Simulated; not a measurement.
The system is RaF2.

```
Ra F
1.0
     0.00000    3.18400    3.18400
     3.18400    0.00000    3.18400
     3.18400    3.18400    0.00000
Ra F
1 2
Direct
  0.00000 0.00000 0.00000
  0.75000 0.75000 0.75000
  0.25000 0.25000 0.25000
```

Program: an electronic-structure code. Alike in all runs: level PBEsol; potentials or basis built-in PAW earlier set; cell as given; cutoff (eV) 540. Hardware: 2 threads of Arm Neoverse V1, on a shared host.

Order these runs on this cell by their wall time, lowest first.
A. task single point; spin off; k mesh 7 × 7 × 7; smearing gaussian 0.02 eV
B. task band structure; spin off; k mesh 5 × 5 × 5; smearing fermi-dirac 0.05 eV; points for each segment of the path 14
C. task band structure; spin SOC, no magnetisation; k mesh 5 × 5 × 5; smearing fermi-dirac 0.05 eV; points for each segment of the path 14

A (2.2 s), B (5.2 s), C (53 s).

Not every run made on this cell is shown here.
